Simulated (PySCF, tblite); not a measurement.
# C₇H₁₆BFO: geometry, infrared bands and NMR shifts, part 2 of 2

tblite 0.8.0 and PySCF 2.14.0. Atoms count from 0. Earlier steps stand in the parts before.

### Step 4. NMR shieldings: PBE0/pcSseg-1

What the job is given:

```
{"job": {"kind": "nmr", "xc": "PBE0", "basis": "pcSseg-1"}, "charge": 0, "multiplicity": 1}
C     -2.658150     1.037517    -0.993196
B     -1.319368     1.021595    -0.179717
C     -0.720244    -0.324134     0.437217
C     -0.862539    -1.565595    -0.462316
C     -1.502331    -0.574404     1.743526
O      0.649728    -0.209413     0.877759
C      1.591265     0.250227    -0.064166
C      2.392020     1.408582     0.529760
C      2.535431    -0.902549    -0.441782
F      3.321950    -0.540543    -1.509652
H     -2.418287     1.204481    -2.044719
H     -3.297977     1.870405    -0.706277
H     -3.245750     0.125217    -0.943352
H     -0.767429     2.035132     0.021371
H     -0.415982    -2.428159     0.029202
H     -1.910727    -1.776179    -0.650138
H     -0.368695    -1.410440    -1.419238
H     -1.091174    -1.449578     2.240745
H     -1.397913     0.278509     2.408378
H     -2.555027    -0.738049     1.534601
H      1.085162     0.589097    -0.980132
H      2.815935     1.103908     1.483182
H      3.193223     1.690626    -0.148078
H      1.743845     2.264000     0.696378
H      1.976303    -1.791855    -0.743676
H      3.205684    -1.145786     0.387125
```

Level: GIAO PBE0/pcSseg-1 NMR shielding, non-relativistic, gas phase.

The program printed:

```text
coarse grid: 20784 points
cycle   1  E = -475.4662686019  dE =  8.781e-01  |g| = 7.791e-01  |ddm| = 4.236e+00
cycle   2  E = -475.3938718984  dE =  7.240e-02  |g| = 1.029e+00  |ddm| = 1.420e+00
cycle   3  E = -475.5857163387  dE = -1.918e-01  |g| = 1.220e-01  |ddm| = 8.876e-01
cycle   4  E = -475.5882578198  dE = -2.541e-03  |g| = 4.402e-02  |ddm| = 1.122e-01
cycle   5  E = -475.5886430988  dE = -3.853e-04  |g| = 1.014e-02  |ddm| = 4.050e-02
cycle   6  E = -475.5886585625  dE = -1.546e-05  |g| = 4.162e-03  |ddm| = 1.087e-02
cycle   7  E = -475.5886615528  dE = -2.990e-06  |g| = 4.691e-04  |ddm| = 3.248e-03
final grid: 198432 points
cycle   8  E = -475.6672118658  dE = -8.243e-05  |g| = 1.452e-02  |ddm| = 4.505e-02
cycle   9  E = -475.6671771049  dE =  3.476e-05  |g| = 2.018e-02  |ddm| = 2.390e-02
cycle  10  E = -475.6672563244  dE = -7.922e-05  |g| = 2.089e-03  |ddm| = 1.396e-02
cycle  11  E = -475.6672571933  dE = -8.689e-07  |g| = 3.368e-04  |ddm| = 2.104e-03
cycle  12  E = -475.6672572126  dE = -1.927e-08  |g| = 1.470e-04  |ddm| = 4.124e-04
cycle  13  E = -475.6672572157  dE = -3.123e-09  |g| = 3.611e-05  |ddm| = 1.252e-04
cycle  14  E = -475.6672572159  dE = -2.105e-10  |g| = 6.664e-06  |ddm| = 3.275e-05
converged SCF energy = -475.6672572159

GIAO shielding tensors (ppm)
atom      isotropic    diamagn.    paramagn.     s11        s22        s33       span
  0 C      172.273     254.277     -82.004    145.131    180.047    191.641     46.511
  1 B        8.700     194.848    -186.148    -68.066    -23.298    117.464    185.530
  2 C       99.979     245.471    -145.492     68.482     85.087    146.367     77.885
  3 C      161.490     251.250     -89.760    140.605    161.695    182.170     41.565
  4 C      164.195     249.027     -84.832    141.249    163.462    187.874     46.625
  5 O      242.910     403.095    -160.185    204.932    239.685    284.112     79.180
  6 C      107.516     244.773    -137.257     81.945     87.013    153.591     71.646
  7 C      163.647     248.015     -84.368    151.253    154.121    185.568     34.315
  8 C       96.352     245.763    -149.411     65.545     78.801    144.711     79.166
  9 F      424.963     470.207     -45.244    392.179    419.722    462.987     70.808
 10 H       31.100      30.698       0.402     27.218     29.059     37.024      9.806
 11 H       30.375      29.028       1.347     26.785     27.756     36.583      9.798
 12 H       30.625      32.757      -2.132     26.685     31.725     33.467      6.781
 13 H       23.471      33.664     -10.194     16.112     25.359     28.941     12.829
 14 H       30.715      33.036      -2.321     27.864     29.156     35.124      7.259
 15 H       30.225      33.303      -3.078     25.991     28.585     36.099     10.107
 16 H       30.119      33.999      -3.880     26.437     29.218     34.703      8.266
 17 H       30.376      31.548      -1.172     27.284     28.624     35.221      7.938
 18 H       30.604      31.677      -1.073     26.383     28.541     36.887     10.505
 19 H       31.169      31.356      -0.187     26.522     29.614     37.371     10.850
 20 H       28.580      34.773      -6.193     25.670     29.028     31.041      5.372
 21 H       30.589      30.722      -0.133     27.403     28.482     35.883      8.480
 22 H       30.288      29.341       0.948     25.585     28.688     36.592     11.006
 23 H       30.001      31.423      -1.423     25.374     28.843     35.785     10.411
 24 H       26.963      31.652      -4.690     22.828     27.464     30.596      7.768
 25 H       27.534      30.519      -2.985     24.317     28.681     29.604      5.287
```

It took 86 s on 1 thread of Arm Neoverse V1, shared host; peak memory 1.2 GiB.

The references, computed at this level on geometries of the same kind, shield at (ppm): ¹H TMS 31.72, ¹³C TMS 186.9, ¹⁹F CFCl3 170.9, ¹⁷O H2O 336.1, ¹¹B BF3·OEt2 100.1. Their shielding less the atom's gives the shift. The references are single molecules in the gas phase, so shifts against H2O, NH3, PH3, H3PO4 or CFCl3 are not on the usual liquid scales and can be off by tens of ppm. Atoms listed in one row are averaged.

| atoms | environment | σ (ppm) | δ (ppm) | δ scaled to CDCl3 |
| --- | --- | --- | --- | --- |
| C8 | sp3 CH2 bonded to F | 96.4 | 90.6 | 86.5 |
| C2 | fully substituted sp3 carbon bonded to B and O | 100.0 | 86.9 | 82.9 |
| C6 | sp3 CH bonded to O | 107.5 | 79.4 | 75.6 |
| C3 | methyl carbon | 161.5 | 25.4 | 22.9 |
| C7 | methyl carbon | 163.6 | 23.3 | 20.8 |
| C4 | methyl carbon | 164.2 | 22.7 | 20.3 |
| C0 | methyl carbon bonded to B | 172.3 | 14.7 | 12.4 |
| H13 | hydrogen on a boron bonded to 2 C | 23.47 | 8.25 | – |
| H24 | hydrogen on an sp3 CH2 bonded to F | 26.96 | 4.75 | 4.59 |
| H25 | hydrogen on an sp3 CH2 bonded to F | 27.53 | 4.18 | 4.05 |
| H20 | hydrogen on an sp3 CH bonded to O | 28.58 | 3.14 | 3.06 |
| H21, H22, H23 | hydrogen on a methyl carbon | 30.29 | 1.42 | 1.45 |
| H14, H15, H16 | hydrogen on a methyl carbon | 30.35 | 1.36 | 1.39 |
| H10, H11, H12 | hydrogen on a methyl carbon bonded to B | 30.70 | 1.02 | 1.06 |
| H17, H18, H19 | hydrogen on a methyl carbon | 30.72 | 1.00 | 1.05 |
| B1 | boron bonded to 2 C, H | 8.7 | 91.4 | – |
| O5 | ether oxygen | 242.9 | 93.2 | – |
| F9 | fluorine on an sp3 carbon | 425.0 | -254.0 | – |

The scaled column applies a straight-line fit of computed shieldings to shifts measured in CDCl3, and one for carbons that bear F (root-mean-square error 0.16 ppm for H, 1.9 ppm for C).

Charges from the same density, by scheme (e):

| atoms | Mulliken | IAO | Hirshfeld | ESP fit |
| --- | --- | --- | --- | --- |
| C0 | -0.51 | -0.58 | -0.19 | -0.73 |
| B1 | 0.30 | 0.18 | 0.17 | 0.45 |
| C2 | -0.29 | 0.11 | 0.02 | 0.57 |
| C3 | -0.18 | -0.42 | -0.13 | -0.59 |
| C4 | -0.20 | -0.41 | -0.12 | -0.56 |
| O5 | -0.52 | -0.42 | -0.13 | -0.61 |
| C6 | -0.10 | 0.09 | 0.04 | 0.53 |
| C7 | -0.21 | -0.43 | -0.13 | -0.61 |
| C8 | 0.24 | 0.04 | 0.02 | -0.01 |
| F9 | -0.34 | -0.33 | -0.12 | -0.25 |

Mayer bond orders: C0–B1 1.07, B1–C2 0.92, C2–C3 1.02, C2–C4 1.03, C2–O5 0.84, O5–C6 0.87, C6–C7 1.04, C6–C8 1.01, C8–F9 0.88.

The fields below are evaluated on a grid from the run's orbitals.

Frontier orbitals at PBE0/pcSseg-1, with the share of their density that lies nearest to each atom:

| orbital | energy (eV) | lies on |
| --- | --- | --- |
| HOMO | -7.12 | O5 51 %; C2 8 %; B1 6 % |
| LUMO | -1.14 | B1 50 %; H13 13 %; H10, H20 about 6 % each |

ELF in a plane through or near 7 of the atoms.

Ten even steps from ' ' (0.00) to '@' (1.00):
```
                                                        
                                                        
                                                        
                          ::++==..                      
                ==##--    **%%%%==..--==..              
              --@@@@@@..  ++%%%%++**@@@@##              
            ..++@@@@@@--  --**----@@@@@@@@..            
            ::++%%@@@@::  ==##--::@@@@@@++              
        ..::==::::**--    ..++**======..  --++::        
        --======++##++++::    ....    ::%%@@@@@@::      
        ::--::..::==%%@@%%..  ----::--++@@@@@@@@::      
                  ==@@@@@@--  ....**%%----%%##--        
        ::**##++..  ==%%**  ..::::**%%::--##**::        
        ++@@@@%%::    ..    --++----==++%%@@@@##..      
        ..##%%++..          **##--    ::%%@@@@%%..      
            ..              ==++..      ++%%%%==        
                                                        
                                                        
                                                        
                                                        
```
The map spans 11.8 Å across and 10.0 Å up, centred on the molecule. Atoms in the plane (x, y in Å): C0 (2.7, -1.1), C3 (0.9, 1.5), C8 (-2.5, 0.9), H12 (3.3, -0.2), H15 (1.9, 1.7), H20 (-1.1, -0.7), H24 (-1.9, 1.7).

On the surface of density 0.002 e/bohr³ the electrostatic potential runs from -1.30 V near O5 to 1.08 V near B1.

### Step 5. What came out

The summary covers parts 1 to 2.

```
                                                              quantity                                               value
                             strongest single infrared mode (GFN2-xTB)                               1102 cm⁻¹, 161 km/mol
                                          zero-point energy (GFN2-xTB)                                      137.6 kcal/mol
                                ¹³C shifts against TMS (PBE0/pcSseg-1)        90.6, 86.9, 79.4, 25.4, 23.3, 22.7, 14.7 ppm
¹H shifts against TMS (PBE0/pcSseg-1, means over atoms taken as alike)  8.25, 4.75, 4.18, 3.14, 1.42, 1.36, 1.02, 1.00 ppm
                           ¹¹B shifts against BF3·OEt2 (PBE0/pcSseg-1)                                            91.4 ppm
                                ¹⁷O shifts against H2O (PBE0/pcSseg-1)                                            93.2 ppm
                              ¹⁹F shifts against CFCl3 (PBE0/pcSseg-1)                                          -254.0 ppm
                                 surface potential, least and greatest                                  -1.30 V and 1.08 V
```

**Reading.** Relaxing lowered the energy by 1.064 eV in 251 steps; the close pair that moved most is C2–O5, from 1.347 to 1.444 Å. All 72 modes are real, so the xTB geometry is a minimum. The strongest single mode, at 1102 cm⁻¹, has its largest shares on C6, B1 and O5 (the list is cut at 3 atoms). GFN2-xTB is a fitted tight-binding method: band positions and strengths are rough. Its intensities can rank the bands wrongly. C8 (sp3 CH2 bonded to F) lies farthest downfield among carbon, at 90.6 ppm; pulled downfield by the heteroatom. At PBE0/pcSseg-1: The widest tensor belongs to B1: span 186 ppm, with a paramagnetic part of -186 ppm. At PBE0/pcSseg-1, counted by nearest atom on the grid, the HOMO lies on O5 51 %; C2 8 %, the LUMO on B1 50 %; H13 13 %.
